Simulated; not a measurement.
# RbLi3Rh: a trial structure relaxed, part 3 of 3

The task: take a trial cell of RbLi3Rh to zero force and stress.

DFT PBE, scalar-relativistic, plane waves, PAW.

### 4 Spin check on a coarse mesh

File input.yaml:

```yaml
crystal:
  lattice:
    - [4.9921690393, 0.0, 0.0]
    - [0.0, 4.9921690393, 0.0]
    - [0.0, 0.0, 4.9921690393]
  atoms:
    - { symbol: Rb, position: [0.0, 0.0, 0.0] }
    - { symbol: Li, position: [0.0, 0.5, 0.5] }
    - { symbol: Li, position: [0.5, 0.0, 0.5] }
    - { symbol: Li, position: [0.5, 0.5, 0.0] }
    - { symbol: Rh, position: [0.5, 0.5, 0.5], spin: 1.0 }
basis:
  ecutwfc: 420
kpoints:
  mp_grid: { grid: [4, 4, 4] }
hamiltonian:
  xc: pbe
scf:
  occupations: { method: gaussian, width: 0.1 }
  lower_state_search: "off"
output:
  forces: true
  stress: true
  eigenvalues: true
  populations: true
magnetization:
  spin_polarized: true
```

Started as:

```sh
dft run input.yaml --threads 1 --pin off --max-ram 2048MiB --backend cpu --events-out ev --progress --plain --runs-dir out
```

What it wrote (excerpt; [...] marks lines left out):

```text
[...]
SCF converged after 15 iterations
Magnetization: 0.0000 μB (17.5000 up, 17.5000 down)
Absolute magnetization: 0.0000 μB (∫|ρ↑−ρ↓|, with the PAW one-centre terms)
Spin contamination: 0.0000 ħ² per cell (⟨S²⟩ above its minimum at these occupations)
[...]
        0.000000       0.089300       0.000000
        0.000000       0.000000       0.089300
  P = ⅓ Tr σ = 0.0893 GPa (0.893 kbar)
--- Band table (eV; the first three rows and the last of 20) ---
[... band rows left out ...]
[...]
--- Löwdin populations: 5 sites ---
  site symbol       q [e]    m [muB]
     0     Rb      8.6289     0.0000
     1     Li      2.5631     0.0000
     2     Li      2.5631     0.0000
     3     Li      2.5631     0.0000
     4     Rh     18.2416    -0.0000
  spilling = 0.012581 (of n_electrons = 35.000000)
```

Run time: 9.8 s. Hardware: 1 thread of AMD EPYC 7R43 (Zen 3), shared host; peak memory 0.43 GiB.

Site by site:

```
atom  Löwdin electrons
 Rb1              8.63
 Li2              2.56
 Li3              2.56
 Li4              2.56
 Rh5             18.24
```

The Löwdin counts miss 0.44 of the 35 electrons, which the atomic orbitals do not span, so they are no charges.

The same cell is solved with trial moments on Rh. The largest site moment that stays is 0.00 μB and the cell's total 0.00 μB. The workflow keeps spin only above 0.25 μB on a site, so the next run goes without spin.

### 5 Relaxation on the finer mesh

The end of the coarse run is made exact in the group found at a tolerance of 0.06 Å and reduced to its primitive cell.

File input.yaml:

```yaml
crystal:
  lattice:
    - [4.9921690393, 0.0, 0.0]
    - [0.0, 4.9921690393, 0.0]
    - [0.0, 0.0, 4.9921690393]
  atoms:
    - { symbol: Rb, position: [0.0, 0.0, 0.0] }
    - { symbol: Li, position: [0.0, 0.5, 0.5] }
    - { symbol: Li, position: [0.5, 0.0, 0.5] }
    - { symbol: Li, position: [0.5, 0.5, 0.0] }
    - { symbol: Rh, position: [0.5, 0.5, 0.5] }
basis:
  ecutwfc: 420
kpoints:
  mp_grid: { grid: [8, 8, 8] }
hamiltonian:
  xc: pbe
scf:
  occupations: { method: gaussian, width: 0.1 }
output:
  forces: true
  stress: true
  eigenvalues: true
relax:
  adjacent_minimum: "off"
  f_tol: 0.01
  max_steps: 80
  cell: { stress_tol: 0.05 }
```

Started as:

```sh
dft run input.yaml --threads 1 --pin off --max-ram 2048MiB --backend cpu --events-out ev --progress --plain --runs-dir out
```

What it wrote (excerpt; [...] marks lines left out):

```text
Warning: RAYON_NUM_THREADS=1 ignored (pool sized by the plan → 1); use --threads N
[...]
[... 5 set-up lines as earlier in the session ...]
[...]
Crystal: 5 atoms, lattice volume = 124.414 Å³
[...]
  cell:  # Å, volume = 124.6634 Å³
    - [4.995508449253691, 2.407412430484045e-35, 4.012354050806741e-36]
    - [2.407412430484045e-35, 4.995508449253691, 0.0]
    - [4.012354050806741e-36, 0.0, 4.995508449253691]
  atoms:
    - { symbol: Rb, position: [-7.283799546686574e-37, 3.390734271733405e-37, 2.7628205177087007e-38] }
    - { symbol: Li, position: [4.520979028977877e-37, 0.5, 0.5] }
    - { symbol: Li, position: [0.5, -1.3814102588543526e-37, 0.5] }
    - { symbol: Li, position: [0.5, 0.5, -2.2604895144889388e-38] }
    - { symbol: Rh, position: [0.5, 0.5, 0.5] }
```

Wall time 25 s (1 thread of AMD EPYC 7R43 (Zen 3), shared host); peak memory 0.47 GiB.

Step by step:

| step | energy from step 1 (eV/cell) | largest force component (eV/Å) | pressure (GPa) | volume (Å³) |
| --- | --- | --- | --- | --- |
| 1 | 0.0000 | 0.0000 | 0.06 | 124.41 |
| 2 | 0.0000 | 0.0000 | 0.02 | 124.66 |
| 3 | -0.0001 | 0.0000 | 0.02 | 124.66 |

Step 1 is the start. Step 3 repeats the geometry before it on a plane-wave basis chosen anew for that cell, so its energy need not be comparable with the rows above.

|  | before | after | change |
| --- | --- | --- | --- |
| a (Å) | 4.992 | 4.996 | +0.1 % |
| b (Å) | 4.992 | 4.996 | +0.1 % |
| c (Å) | 4.992 | 4.996 | +0.1 % |
| volume (Å³/atom) | 24.88 | 24.93 | +0.2 % |
| shortest distance (Å) | 2.496 | 2.498 | +0.1 % |
| space group (0.01 Å) | Pm-3m | Pm-3m | same |

Forces and stress were held to the start's 48 operations: a distortion of lower symmetry was not tested.

### 6 Changing settings: occupations.method fermi_dirac, n_extra_bands 2

Changes to input.yaml since step 5:

```diff
@@ -18,7 +18,8 @@
 scf:
-  occupations: { method: gaussian, width: 0.1 }
+  occupations: { method: fermi_dirac, width: 0.1 }
+  n_extra_bands: 2
 output:
   forces: true
+  eigenvalues: true
   stress: true
-  eigenvalues: true
 relax:
```

Started as:

```sh
dft run input.yaml --threads 1 --pin off --max-ram 2048MiB --backend cpu --events-out ev --progress --plain --runs-dir out
```

What it wrote (excerpt; [...] marks lines left out):

```text
Warning: RAYON_NUM_THREADS=1 ignored (pool sized by the plan → 1); use --threads N
scf.n_extra_bands = 2 over 18 filled bands (N_el = 35.0): the run solves 20 bands
[...]
[... 4 set-up lines as earlier in the session ...]
[...]
  cell:  # Å, volume = 124.7500 Å³
    - [4.996664435221471, -1.6049416203226965e-35, -4.81482486096809e-35]
    - [0.0, 4.996664435221471, 0.0]
    - [-4.81482486096809e-35, 0.0, 4.996664435221471]
  atoms:
    - { symbol: Rb, position: [-1.1553613074054566e-37, 7.786130549906338e-37, -7.786130549906336e-38] }
    - { symbol: Li, position: [4.872610731231708e-37, 0.5, 0.5] }
    - { symbol: Li, position: [0.5, -2.2604895144889355e-37, 0.5] }
    - { symbol: Li, position: [0.5, 0.5, 4.772144530587804e-38] }
    - { symbol: Rh, position: [0.5, 0.5, 0.5] }
```

Run time: 22 s. Hardware: 1 thread of AMD EPYC 7R43 (Zen 3), shared host; peak memory 0.48 GiB.

```
    run     ending        energy change  pressure (GPa)  gap (eV)  force (eV/Å)  cycles  time
 step 5  converged                    0             0.0      0.00          0.00       -  25 s
variant  converged  -0.3 meV/atom (σ→0)             0.0      0.00          0.00      20  22 s
```

Changing the smearing and band count moves the energy by -0.3 meV/atom (σ→0 values), and the final volume goes from 124.66 to 124.75 Å³.

### 7 What came out

This closing draws on all 3 parts. Changes of volume or cell count from the first structure of part 1.

| quantity | value |
| --- | --- |
| symmetry at the end (tolerance 0.05 Å) | space group Pm-3m (No. 221) |
| conventional cell | a = 4.996 Å, b = 4.996 Å, c = 4.996 Å, α = 90.00°, β = 90.00°, γ = 90.00° |
| volume | 24.93 Å³/atom |
| energy over the elements | +0.19 eV/atom |
| gap on the mesh | none (metal) |

What this shows: The space group Pm-3m (No. 221) is kept, and the volume per atom grows by 41.8 % from the first guess. With a positive formation energy it can't be a ground state. No finished test with a distortion of lower symmetry is shown, so the end may be a saddle point. Other magnetic orders were not searched.
